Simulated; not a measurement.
# Ba2Hg: from a guess to a relaxed structure, part 2 of 3

The task: take a trial cell of Ba2Hg to zero force and stress, then test the end with a random kick.

DFT PBE, scalar-relativistic, plane waves, PAW.

### 4 Full relaxation

The end of the coarse run is made exact in the group found at a tolerance of 0.06 Å and reduced to its primitive cell.

Contents of input.yaml:

```yaml
crystal:
  lattice:
    - [4.7682803148, 0.0, 0.0]
    - [-2.3841401574, 4.129451885, 0.0]
    - [0.0, 0.0, 8.1155207493]
  atoms:
    - { symbol: Ba, position: [0.3333333333, 0.6666666667, 0.2604903406] }
    - { symbol: Ba, position: [0.6666666667, 0.3333333333, 0.7395096594] }
    - { symbol: Hg, position: [0.0, 0.0, 0.0] }
basis:
  ecutwfc: 420
kpoints:
  mp_grid: { grid: [12, 12, 6] }
hamiltonian:
  xc: pbe
scf:
  occupations: { method: gaussian, width: 0.1 }
output:
  forces: true
  stress: true
  eigenvalues: true
relax:
  adjacent_minimum: "off"
  f_tol: 0.01
  max_steps: 80
  cell: { stress_tol: 0.05 }
```

Run with:

```
dft run input.yaml --threads 1 --pin off --max-ram 2048MiB --backend cpu --events-out ev --progress --plain --runs-dir out
```

Output:

```text
Warning: RAYON_NUM_THREADS=1 ignored (pool sized by the plan → 1); use --threads N
Engine: dft, x86_64-unknown-linux-gnu
Pseudopotentials: kind: paw
Pseudopotential: Ba, paw, valence charge 10, recommended cutoff 420 eV (normal), Ba.paw
Pseudopotential: Hg, paw, valence charge 20, recommended cutoff 420 eV (normal), Hg.paw
Functional definition: PBE
  parameter kappa = 0.804
  parameter beta = 0.06672455060314922
  exchange = pbe_x(kappa = kappa, mu = beta*pi^2/3)
  correlation = pbe_c(beta = beta)
Crystal: 3 atoms, lattice volume = 159.798 Å³
Basis set: ecut = 420 eV, 3105 PW (Γ), exchange–correlation on 64×64×120 points (8 copies of the dense FFT grid, shifted against one another)
Bands: 24, of which v1, the nominal top of the filled ones, is band 20 counted from 1 (19 counted from 0)
Symmetry: 12 space group operations
Space group: P-3m1 (ITA 164), of the structure as read, at distance tolerance 5.4e-5 Å
k-points: 100 of 864
Non-local potential: Ba, projectors of the file, l = 0: 3, l = 1: 2, l = 2: 2, l = 3: 2
Non-local potential: Hg, projectors of the file, l = 0: 3, l = 1: 2, l = 2: 2, l = 3: 1
PAW form: soft (Blöchl's): semilocal exchange-correlation on the pseudo side does not see the compensation charge
PAW one-centre angular grid: Ba, 194 points (default); XC on 64 Gauss nodes
PAW one-centre angular grid: Hg, 590 points (default); XC on 64 Gauss nodes
Initial density: superposition of atomic densities (neutral atoms: chi_scale 0, normalization atom), corrected by the library's trained network
Initial wavefunctions: pseudopotential atomic-orbital guess
Functional: x = pbe(κ = 0.804, μ = 0.2195149727645171), c = pbe(β = 0.06672455060314922)
SCF iter   1: F=—  HF=-25713.341550 eV  |F-HF|=—  |Δ(HF+E_count)|=         —  Δρ=1.55e-3  dr2=2.29e-2  ethr=1.77e-3  ⟨swp⟩=7.9  Hψ=12839  notcnv=0
preconditioner: auto → Kerker (q_TF=auto, 2.166 Å⁻¹)  [metal: Δε(μ)=0.004 eV  Ē_g=9.820 eV  σ=0.100 eV  W_gap=0.02  n_scr=22 (ndim 8)  ℏωp=15.5 eV  f_vac=0.000  D(μ)=5.51/eV (n_scr^D=36)]
SCF iter   2: F=—  HF=-25713.340167 eV  |F-HF|=—  |Δ(HF+E_count)|=   1.38e-3  Δρ=9.85e-4  dr2=1.02e-2  ethr=5.73e-5  ⟨swp⟩=1.9  Hψ=3755  notcnv=0
SCF iter   3: F=—  HF=-25713.339124 eV  |F-HF|=—  |Δ(HF+E_count)|=   1.04e-3  Δρ=2.42e-4  dr2=2.32e-4  ethr=2.55e-5  ⟨swp⟩=2.0  Hψ=3538  notcnv=0
SCF iter   4: F=—  HF=-25713.339092 eV  |F-HF|=—  |Δ(HF+E_count)|=   3.19e-5  Δρ=1.37e-4  dr2=6.01e-5  ethr=5.79e-7  ⟨swp⟩=2.0  Hψ=4261  notcnv=0
SCF iter   5: F=—  HF=-25713.339088 eV  |F-HF|=—  |Δ(HF+E_count)|=   4.52e-6  Δρ=4.65e-5  dr2=7.90e-6  ethr=1.50e-7  ⟨swp⟩=2.0  Hψ=4194  notcnv=0
SCF iter   6: F=—  HF=-25713.339087 eV  |F-HF|=—  |Δ(HF+E_count)|=   1.00e-6  Δρ=1.43e-5  dr2=5.96e-7  ethr=1.98e-8  ⟨swp⟩=2.0  Hψ=4388  notcnv=0
SCF iter   7: F=-25713.339087 eV  HF=-25713.339087 eV  |F-HF|=2.43e-8  |Δ(HF+E_count)|=   2.84e-8  Δρ=5.43e-6  dr2=7.60e-8  ethr=2.50e-10  ⟨swp⟩=8.3  Hψ=13365  notcnv=0
SCF 1 converged in 7 iterations: F = -25713.339087 eV  dr2 = 7.60e-8
relax step   1: F+E_penalty+E_count = -25713.33908683 eV  Δ(F+E_penalty+E_count) = +0.000e0 eV  max|allowed force component| = 5.222e-2 eV/Å  Δτ_max = 0.0000 Å  P = -0.020 GPa  Ω = 159.798 Å³  (7 SCF iters, dr2 threshold 1.00e-7 eV, accepted)
Crystal: 3 atoms, lattice volume = 161.745 Å³
Basis set: ecut = 420 eV, 3129 PW (Γ), exchange–correlation on 64×64×120 points (8 copies of the dense FFT grid, shifted against one another)
Initial density: handed on by an earlier stage of this run
Initial wavefunctions: those handed on with the density
iter 1 solved again at ethr=2.45e-4 eV; its pass at ethr=3.10e-3 eV (dr2=9.80e-2 eV) is discarded
SCF iter   1: F=—  HF=-25713.353869 eV  |F-HF|=—  |Δ(HF+E_count)|=         —  Δρ=2.14e-3  dr2=9.89e-2  ethr=2.45e-4  ⟨swp⟩=1.2  Hψ=14550  notcnv=0
preconditioner: auto → Kerker (q_TF=auto, 2.162 Å⁻¹)  [metal: Δε(μ)=0.009 eV  Ē_g=9.893 eV  σ=0.100 eV  W_gap=0.05  n_scr=34 (ndim 8)  ℏωp=15.4 eV  f_vac=0.000  D(μ)=5.14/eV (n_scr^D=36)]
SCF iter   2: F=—  HF=-25713.345468 eV  |F-HF|=—  |Δ(HF+E_count)|=   8.40e-3  Δρ=1.31e-3  dr2=3.79e-2  ethr=2.45e-4  ⟨swp⟩=1.8  Hψ=2479  notcnv=0
SCF iter   3: F=—  HF=-25713.340551 eV  |F-HF|=—  |Δ(HF+E_count)|=   4.92e-3  Δρ=1.83e-4  dr2=1.25e-4  ethr=9.47e-5  ⟨swp⟩=2.0  Hψ=2695  notcnv=0
SCF iter   4: F=—  HF=-25713.340518 eV  |F-HF|=—  |Δ(HF+E_count)|=   3.35e-5  Δρ=8.43e-5  dr2=2.79e-5  ethr=3.13e-7  ⟨swp⟩=2.1  Hψ=4593  notcnv=0
SCF iter   5: F=—  HF=-25713.340515 eV  |F-HF|=—  |Δ(HF+E_count)|=   3.11e-6  Δρ=3.95e-5  dr2=5.49e-6  ethr=6.98e-8  ⟨swp⟩=2.0  Hψ=4300  notcnv=0
SCF iter   6: F=-25713.340514 eV  HF=-25713.340514 eV  |F-HF|=4.99e-8  |Δ(HF+E_count)|=   5.63e-7  Δρ=7.28e-6  dr2=1.41e-7  ethr=4.26e-10  ⟨swp⟩=7.4  Hψ=15842  notcnv=0
SCF 2 converged in 6 iterations: F = -25713.340514 eV  dr2 = 1.41e-7
relax step   2: F+E_penalty+E_count = -25713.34051412 eV  Δ(F+E_penalty+E_count) = -1.427e-3 eV  max|allowed force component| = 2.614e-3 eV/Å  Δτ_max = 0.0379 Å  P = -0.033 GPa  Ω = 161.745 Å³  energy of the carried Pulay correction = -1.106e-4 eV  (6 SCF iters, dr2 threshold 1.70e-7 eV, accepted)
Crystal: 3 atoms, lattice volume = 161.284 Å³
Basis set: ecut = 420 eV, 3117 PW (Γ), exchange–correlation on 64×64×120 points (8 copies of the dense FFT grid, shifted against one another)
iter 1 solved again at ethr=6.24e-6 eV; its pass at ethr=3.10e-3 eV (dr2=2.50e-3 eV) is discarded
SCF iter   1: F=—  HF=-25713.341010 eV  |F-HF|=—  |Δ(HF+E_count)|=         —  Δρ=3.68e-4  dr2=2.76e-3  ethr=6.24e-6  ⟨swp⟩=2.1  Hψ=13382  notcnv=0
preconditioner: auto → Kerker (q_TF=auto, 2.163 Å⁻¹)  [metal: Δε(μ)=0.005 eV  Ē_g=9.833 eV  σ=0.100 eV  W_gap=0.03  n_scr=22 (ndim 8)  ℏωp=15.5 eV  f_vac=0.000  D(μ)=5.43/eV (n_scr^D=36)]
SCF iter   2: F=—  HF=-25713.340775 eV  |F-HF|=—  |Δ(HF+E_count)|=   2.36e-4  Δρ=2.16e-4  dr2=9.76e-4  ethr=6.24e-6  ⟨swp⟩=1.7  Hψ=2469  notcnv=0
SCF iter   3: F=—  HF=-25713.340652 eV  |F-HF|=—  |Δ(HF+E_count)|=   1.23e-4  Δρ=2.83e-5  dr2=2.96e-6  ethr=2.44e-6  ⟨swp⟩=2.0  Hψ=2621  notcnv=0
SCF iter   4: F=—  HF=-25713.340655 eV  |F-HF|=—  |Δ(HF+E_count)|=   2.74e-6  Δρ=1.65e-5  dr2=1.03e-6  ethr=7.41e-9  ⟨swp⟩=2.2  Hψ=4511  notcnv=0
SCF iter   5: F=—  HF=-25713.340655 eV  |F-HF|=—  |Δ(HF+E_count)|=   7.74e-8  Δρ=9.76e-6  dr2=2.74e-7  ethr=2.57e-9  ⟨swp⟩=2.0  Hψ=4340  notcnv=0
SCF iter   6: F=—  HF=-25713.340655 eV  |F-HF|=—  |Δ(HF+E_count)|=   4.10e-8  Δρ=2.43e-6  dr2=1.84e-8  ethr=6.86e-10  ⟨swp⟩=2.3  Hψ=3933  notcnv=0
SCF iter   7: F=-25713.340655 eV  HF=-25713.340655 eV  |F-HF|=1.53e-10  |Δ(HF+E_count)|=   1.72e-9  Δρ=5.35e-7  dr2=7.34e-10  ethr=3.01e-11  ⟨swp⟩=6.8  Hψ=11321  notcnv=0
SCF 3 converged in 7 iterations: F = -25713.340655 eV  dr2 = 7.34e-10
relax step   3: F+E_penalty+E_count = -25713.34065450 eV  Δ(F+E_penalty+E_count) = -1.404e-4 eV  max|allowed force component| = 3.733e-3 eV/Å  Δτ_max = 0.0057 Å  P = -0.016 GPa  Ω = 161.284 Å³  energy of the carried Pulay correction = -8.457e-5 eV  (7 SCF iters, dr2 threshold 1.20e-8 eV, accepted)
Crystal: 3 atoms, lattice volume = 161.124 Å³
iter 1 solved again at ethr=1.51e-7 eV; its pass at ethr=3.10e-3 eV (dr2=6.06e-5 eV) is discarded
SCF iter   1: F=—  HF=-25713.340707 eV  |F-HF|=—  |Δ(HF+E_count)|=         —  Δρ=8.02e-5  dr2=6.44e-5  ethr=1.51e-7  ⟨swp⟩=2.1  Hψ=14189  notcnv=0
preconditioner: auto → Kerker (q_TF=auto, 2.163 Å⁻¹)  [metal: Δε(μ)=0.006 eV  Ē_g=9.841 eV  σ=0.100 eV  W_gap=0.04  n_scr=22 (ndim 8)  ℏωp=15.5 eV  f_vac=0.000  D(μ)=5.39/eV (n_scr^D=36)]
SCF iter   2: F=—  HF=-25713.340707 eV  |F-HF|=—  |Δ(HF+E_count)|=   2.43e-7  Δρ=4.12e-5  dr2=1.76e-5  ethr=1.51e-7  ⟨swp⟩=1.5  Hψ=2504  notcnv=0
SCF iter   3: F=—  HF=-25713.340694 eV  |F-HF|=—  |Δ(HF+E_count)|=   1.38e-5  Δρ=8.50e-6  dr2=3.50e-7  ethr=4.40e-8  ⟨swp⟩=2.0  Hψ=4337  notcnv=0
SCF iter   4: F=—  HF=-25713.340694 eV  |F-HF|=—  |Δ(HF+E_count)|=   6.87e-7  Δρ=4.26e-6  dr2=7.83e-8  ethr=8.74e-10  ⟨swp⟩=2.0  Hψ=3964  notcnv=0
SCF iter   5: F=—  HF=-25713.340694 eV  |F-HF|=—  |Δ(HF+E_count)|=   8.43e-9  Δρ=1.26e-6  dr2=7.47e-9  ethr=1.96e-10  ⟨swp⟩=2.3  Hψ=3977  notcnv=0
SCF iter   6: F=—  HF=-25713.340694 eV  |F-HF|=—  |Δ(HF+E_count)|=  2.76e-10  Δρ=3.14e-7  dr2=3.48e-10  ethr=1.87e-11  ⟨swp⟩=2.0  Hψ=4132  notcnv=0
SCF iter   7: F=—  HF=-25713.340694 eV  |F-HF|=—  |Δ(HF+E_count)|=  3.64e-12  Δρ=1.19e-7  dr2=7.05e-11  ethr=1.00e-12  ⟨swp⟩=2.0  Hψ=3008  notcnv=0
SCF iter   8: F=-25713.340694 eV  HF=-25713.340694 eV  |F-HF|=0.00e0  |Δ(HF+E_count)|=  3.64e-12  Δρ=3.05e-8  dr2=3.74e-12  ethr=1.00e-12  ⟨swp⟩=6.5  Hψ=13045  notcnv=0
SCF 4 converged in 8 iterations: F = -25713.340694 eV  dr2 = 3.74e-12
relax step   4: F+E_penalty+E_count = -25713.34069434 eV  Δ(F+E_penalty+E_count) = -3.984e-5 eV  max|allowed force component| = 3.413e-3 eV/Å  Δτ_max = 0.0005 Å  P = -0.003 GPa  Ω = 161.124 Å³  energy of the carried Pulay correction = -7.547e-5 eV  (8 SCF iters, accepted)
Crystal: 3 atoms, lattice volume = 161.018 Å³
iter 1 solved again at ethr=4.36e-7 eV; its pass at ethr=3.10e-3 eV (dr2=1.74e-4 eV) is discarded
SCF iter   1: F=—  HF=-25713.340765 eV  |F-HF|=—  |Δ(HF+E_count)|=         —  Δρ=1.14e-4  dr2=1.10e-4  ethr=4.36e-7  ⟨swp⟩=2.4  Hψ=14247  notcnv=0
preconditioner: auto → Kerker (q_TF=auto, 2.163 Å⁻¹)  [metal: Δε(μ)=0.005 eV  Ē_g=9.845 eV  σ=0.100 eV  W_gap=0.03  n_scr=22 (ndim 8)  ℏωp=15.5 eV  f_vac=0.000  D(μ)=5.38/eV (n_scr^D=36)]
SCF iter   2: F=—  HF=-25713.340755 eV  |F-HF|=—  |Δ(HF+E_count)|=   9.81e-6  Δρ=6.69e-5  dr2=4.53e-5  ethr=2.75e-7  ⟨swp⟩=1.6  Hψ=2465  notcnv=0
SCF iter   3: F=—  HF=-25713.340748 eV  |F-HF|=—  |Δ(HF+E_count)|=   6.52e-6  Δρ=1.71e-5  dr2=1.26e-6  ethr=1.13e-7  ⟨swp⟩=2.0  Hψ=4319  notcnv=0
SCF iter   4: F=—  HF=-25713.340746 eV  |F-HF|=—  |Δ(HF+E_count)|=   2.19e-6  Δρ=7.44e-6  dr2=1.71e-7  ethr=3.16e-9  ⟨swp⟩=2.5  Hψ=4415  notcnv=0
SCF iter   5: F=—  HF=-25713.340746 eV  |F-HF|=—  |Δ(HF+E_count)|=   2.26e-8  Δρ=2.14e-6  dr2=2.09e-8  ethr=4.27e-10  ⟨swp⟩=2.1  Hψ=3618  notcnv=0
SCF iter   6: F=—  HF=-25713.340746 eV  |F-HF|=—  |Δ(HF+E_count)|=   1.05e-9  Δρ=7.64e-7  dr2=1.72e-9  ethr=5.23e-11  ⟨swp⟩=2.0  Hψ=4084  notcnv=0
SCF iter   7: F=—  HF=-25713.340746 eV  |F-HF|=—  |Δ(HF+E_count)|=  3.64e-11  Δρ=2.29e-7  dr2=2.40e-10  ethr=4.30e-12  ⟨swp⟩=2.4  Hψ=4388  notcnv=0
SCF iter   8: F=-25713.340746 eV  HF=-25713.340746 eV  |F-HF|=7.28e-12  |Δ(HF+E_count)|=  3.64e-12  Δρ=6.53e-8  dr2=9.72e-12  ethr=1.00e-12  ⟨swp⟩=6.0  Hψ=14519  notcnv=0
SCF 5 converged in 8 iterations: F = -25713.340746 eV  dr2 = 9.72e-12
relax step   5: F+E_penalty+E_count = -25713.34074617 eV  Δ(F+E_penalty+E_count) = -5.183e-5 eV  max|allowed force component| = 1.132e-3 eV/Å  Δτ_max = 0.0014 Å  P = +0.016 GPa  Ω = 161.018 Å³  energy of the carried Pulay correction = -6.950e-5 eV  (8 SCF iters, accepted)
Crystal: 3 atoms, lattice volume = 161.090 Å³
Basis set: ecut = 420 eV, 3111 PW (Γ), exchange–correlation on 64×64×120 points (8 copies of the dense FFT grid, shifted against one another)
iter 1 solved again at ethr=3.71e-6 eV; its pass at ethr=3.10e-3 eV (dr2=1.48e-3 eV) is discarded
SCF iter   1: F=—  HF=-25713.340993 eV  |F-HF|=—  |Δ(HF+E_count)|=         —  Δρ=2.74e-4  dr2=1.23e-3  ethr=3.71e-6  ⟨swp⟩=2.3  Hψ=14242  notcnv=0
preconditioner: auto → Kerker (q_TF=auto, 2.163 Å⁻¹)  [metal: Δε(μ)=0.006 eV  Ē_g=9.848 eV  σ=0.100 eV  W_gap=0.03  n_scr=22 (ndim 8)  ℏωp=15.5 eV  f_vac=0.000  D(μ)=5.35/eV (n_scr^D=36)]
SCF iter   2: F=—  HF=-25713.340888 eV  |F-HF|=—  |Δ(HF+E_count)|=   1.05e-4  Δρ=1.69e-4  dr2=4.66e-4  ethr=3.06e-6  ⟨swp⟩=1.8  Hψ=2478  notcnv=0
SCF iter   3: F=—  HF=-25713.340819 eV  |F-HF|=—  |Δ(HF+E_count)|=   6.91e-5  Δρ=2.72e-5  dr2=3.58e-6  ethr=1.17e-6  ⟨swp⟩=2.0  Hψ=3894  notcnv=0
SCF iter   4: F=—  HF=-25713.340816 eV  |F-HF|=—  |Δ(HF+E_count)|=   2.73e-6  Δρ=1.14e-5  dr2=7.43e-7  ethr=8.95e-9  ⟨swp⟩=2.1  Hψ=4419  notcnv=0
SCF iter   5: F=—  HF=-25713.340816 eV  |F-HF|=—  |Δ(HF+E_count)|=   8.59e-9  Δρ=3.21e-6  dr2=4.47e-8  ethr=1.86e-9  ⟨swp⟩=2.0  Hψ=3935  notcnv=0
SCF iter   6: F=—  HF=-25713.340816 eV  |F-HF|=—  |Δ(HF+E_count)|=   3.77e-9  Δρ=9.86e-7  dr2=4.40e-9  ethr=1.12e-10  ⟨swp⟩=2.0  Hψ=3874  notcnv=0
SCF iter   7: F=—  HF=-25713.340816 eV  |F-HF|=—  |Δ(HF+E_count)|=  1.27e-10  Δρ=5.80e-7  dr2=5.60e-10  ethr=1.10e-11  ⟨swp⟩=2.0  Hψ=3984  notcnv=0
SCF iter   8: F=—  HF=-25713.340816 eV  |F-HF|=—  |Δ(HF+E_count)|=  1.06e-10  Δρ=1.38e-7  dr2=5.05e-11  ethr=1.40e-12  ⟨swp⟩=2.0  Hψ=4088  notcnv=0
SCF iter   9: F=-25713.340816 eV  HF=-25713.340816 eV  |F-HF|=0.00e0  |Δ(HF+E_count)|=  3.64e-12  Δρ=4.27e-8  dr2=6.40e-12  ethr=1.00e-12  ⟨swp⟩=7.0  Hψ=13507  notcnv=0
SCF 6 converged in 9 iterations: F = -25713.340816 eV  dr2 = 6.40e-12
relax step   6: F+E_penalty+E_count = -25713.34081628 eV  Δ(F+E_penalty+E_count) = -7.011e-5 eV  max|allowed force component| = 2.024e-3 eV/Å  Δτ_max = 0.0040 Å  P = +0.034 GPa  Ω = 161.090 Å³  energy of the carried Pulay correction = -7.357e-5 eV  (9 SCF iters, accepted)
Basis set: ecut = 420 eV, 3111 PW (Γ), exchange–correlation on 72×72×120 points (8 copies of the dense FFT grid, shifted against one another)
Initial wavefunctions: pseudopotential atomic-orbital guess (no wavefunctions were taken with the density)
iter 1 solved again at ethr=2.26e-7 eV; its pass at ethr=3.10e-3 eV (dr2=9.02e-5 eV) is discarded
SCF iter   1: F=—  HF=-25713.340774 eV  |F-HF|=—  |Δ(HF+E_count)|=         —  Δρ=7.89e-5  dr2=2.44e-7  ethr=2.26e-7  ⟨swp⟩=4.0  Hψ=21626  notcnv=0
preconditioner: auto → Kerker (q_TF=auto, 2.163 Å⁻¹)  [metal: Δε(μ)=0.009 eV  Ē_g=9.844 eV  σ=0.100 eV  W_gap=0.05  n_scr=22 (ndim 8)  ℏωp=15.5 eV  f_vac=0.000  D(μ)=5.37/eV (n_scr^D=36)]
SCF iter   2: F=—  HF=-25713.340845 eV  |F-HF|=—  |Δ(HF+E_count)|=   7.10e-5  Δρ=3.99e-5  dr2=5.75e-8  ethr=6.10e-10  ⟨swp⟩=3.3  Hψ=5315  notcnv=0
SCF iter   3: F=—  HF=-25713.340888 eV  |F-HF|=—  |Δ(HF+E_count)|=   4.31e-5  Δρ=1.75e-6  dr2=3.06e-10  ethr=1.44e-10  ⟨swp⟩=2.5  Hψ=4199  notcnv=0
SCF iter   4: F=—  HF=-25713.340888 eV  |F-HF|=—  |Δ(HF+E_count)|=   8.05e-8  Δρ=1.04e-7  dr2=5.40e-11  ethr=1.00e-12  ⟨swp⟩=8.3  Hψ=15146  notcnv=0
SCF iter   5: F=-25713.340888 eV  HF=-25713.340888 eV  |F-HF|=0.00e0  |Δ(HF+E_count)|=  7.28e-12  Δρ=5.40e-8  dr2=2.02e-11  ethr=1.00e-12  ⟨swp⟩=5.8  Hψ=11249  notcnv=0
SCF 7 converged in 5 iterations: F = -25713.340888 eV  dr2 = 2.02e-11
relax step   7: F+E_penalty+E_count = -25713.34088814 eV  Δ(F+E_penalty+E_count) = -7.186e-5 eV  max|allowed force component| = 2.028e-3 eV/Å  Δτ_max = 0.0000 Å  P = +0.033 GPa  Ω = 161.090 Å³  stress off target by 3.85e-2 GPa  SCF on the basis re-selected at this cell (its energy is not comparable with the rows above)  (5 SCF iters)
basis re-selected at this cell: Δ(F+E_penalty+E_count) = -7.186e-5 eV, ΔP = -0.000 GPa vs the last step (what re-selecting the basis moved, of the pressure what is left beyond the Pulay correction that the steps carried, after the strain that the cell walked since its last selection, with what the two solves' SCF thresholds leave and, on support functions, any second-order correction that the steps lacked; it is no measure of the basis error at this ecutwfc). The dense FFT grid was sized anew with the basis: this SCF ran on 36×36×60 points, the steps before it on 32×32×60, so part of this shift can come from that change (see relax.cell in the input reference). This SCF's stress stands 3.85e-2 GPa from its target on what of the cell is left free (relax.cell.stress_tol is 5.00e-2 GPa) and its largest allowed force component is 2.03e-3 eV/Å (relax.f_tol is 1.00e-2 eV/Å): within both
SCF converged after 5 iterations
Free energy (F): -25713.340888 eV
Harris-Foulkes:  -25713.340888 eV  (|F-HF|=0.00e0)
Internal energy: -25713.314049 eV  (E = F + TS)
E sigma→0 (E₀):  -25713.327469 eV
Entropy (-TS):   -0.026839 eV (-8.946 meV/atom)
Fermi energy:    6.685858 eV
--- Per-component energies (eV) ---
  E_band       = -718.547244
  E_kinetic    = 937.925477
  E_local      = -5458.089186  (includes V_loc(G=0)·N_el)
  E_nonlocal   = 184.351365
  E_hartree    = 2330.775751
  E_xc         = -554.612033
  E_vxc        = -530.843992  (∫ρ·V_xc dr)
  E_paw        = -20395.703042  (= ΣΔE_a)
  E_vpaw       = -513.443589  (= ΣTr[D̂ρ^β])
  E_aug_tail   = 0.000920  (compensation charges beyond the density's cutoff)
  E_ewald      = -2757.963302
  E_smearing   = -0.026839  (= −TS)
  E_closure    = -0.000000  (closes the sum)
  Σ components = -25713.340888   (vs F -25713.340888, Δ=0.00e0)
--- Forces (eV/Å), atoms counted from 1 ---
  atom   1  Ba     0.00000000    -0.00000000     0.00202806
  atom   2  Ba     0.00000000     0.00000000    -0.00202806
  atom   3  Hg     0.00000000     0.00000000     0.00000000
  max |Σ_I F_I| component: 4.63e-18 eV/Å
--- Stress (GPa, compression-positive) ---
        0.038486       0.000000       0.000000
        0.000000       0.038486      -0.000000
        0.000000      -0.000000       0.023203
  P = ⅓ Tr σ = 0.0334 GPa (0.334 kbar)
--- Band table (eV; the first three rows and the last of 100) ---
  k-point 0: bands = ["-108.8264", "-57.2468", "-57.2447", "-57.2447", "-22.2691", "-22.2564", "-7.5958", "-7.3855", "-7.3855", "-7.3658", "-7.3462", "-7.3462", "-0.7066", "-0.7066", "-0.6780", "-0.6471", "-0.6471", "1.3093", "5.2348", "5.7601", "7.6396", "7.6396", "8.3253", "8.7847"]
  k-point 1: bands = ["-108.8264", "-57.2468", "-57.2447", "-57.2447", "-22.2683", "-22.2573", "-7.5811", "-7.3831", "-7.3831", "-7.3819", "-7.3487", "-7.3487", "-0.7062", "-0.7062", "-0.6781", "-0.6471", "-0.6471", "1.3368", "4.9411", "6.1102", "7.6129", "7.6129", "8.1447", "8.6869"]
  k-point 2: bands = ["-108.8264", "-57.2468", "-57.2447", "-57.2447", "-22.2660", "-22.2595", "-7.5406", "-7.4252", "-7.3767", "-7.3767", "-7.3552", "-7.3552", "-0.7055", "-0.7055", "-0.6781", "-0.6472", "-0.6472", "1.3945", "4.6083", "6.6460", "7.5638", "7.5638", "7.7213", "8.5502"]
  k-point 99: bands = ["-108.8264", "-57.2468", "-57.2447", "-57.2447", "-22.2506", "-22.2506", "-7.5253", "-7.5253", "-7.5136", "-7.4972", "-7.4161", "-7.4161", "-0.6701", "-0.6701", "-0.6171", "-0.6169", "-0.6169", "2.1739", "6.1205", "6.1205", "6.6341", "7.2538", "7.2538", "7.4701"]
--- Relaxed structure (6 steps of the walk, 6 accepted, 1 SCFs on fresh bases) ---
  F+E_penalty+E_count = -25713.34088814 eV   max|allowed force component| = 2.028e-3 eV/Å   (the final SCF, on the basis selected at the relaxed cell)
  cell:  # Å, volume = 161.0903 Å³
    - [4.790206324029693, 0.0, 0.0]
    - [-2.3951031620148466, 4.148440365978587, -5.129528098506994e-34]
    - [0.0, -1.0080948483467148e-33, 8.106443177641598]
  atoms:
    - { symbol: Ba, position: [0.3333333333333333, 0.6666666666666666, 0.25592358674051047] }
    - { symbol: Ba, position: [0.6666666666666666, 0.3333333333333333, 0.7440764132594896] }
    - { symbol: Hg, position: [1.2602762541360093e-34, 2.0857941769554033e-34, 3.5625634911278595e-20] }
```

It took 93 s on 1 thread of Intel Xeon 6975P-C (Granite Rapids), shared host; peak memory 0.65 GiB.

The steps of the relaxation:

| step | energy from step 1 (eV/cell) | largest force component (eV/Å) | pressure (GPa) | volume (Å³) |
| --- | --- | --- | --- | --- |
| 1 | 0.0000 | 0.0522 | -0.02 | 159.80 |
| 2 | -0.0014 | 0.0026 | -0.03 | 161.74 |
| 3 | -0.0016 | 0.0037 | -0.02 | 161.28 |
| 4 | -0.0016 | 0.0034 | 0.00 | 161.12 |
| 5 | -0.0017 | 0.0011 | 0.02 | 161.02 |
| 6 | -0.0017 | 0.0020 | 0.03 | 161.09 |
| 7 | -0.0018 | 0.0020 | 0.03 | 161.09 |

Step 1 is the start. Step 7 repeats the geometry before it on a plane-wave basis chosen anew for that cell, so its energy need not be comparable with the rows above.

|  | before | after | change |
| --- | --- | --- | --- |
| a (Å) | 4.768 | 4.790 | +0.5 % |
| b (Å) | 4.768 | 4.790 | +0.5 % |
| c (Å) | 8.116 | 8.106 | -0.1 % |
| volume (Å³/atom) | 53.27 | 53.70 | +0.8 % |
| shortest distance (Å) | 3.471 | 3.457 | -0.4 % |
| space group (0.01 Å) | P-3m1 | P-3m1 | same |

Forces and stress were held to the start's 12 operations: a distortion of lower symmetry was not tested.

[end of part 2 of 3]
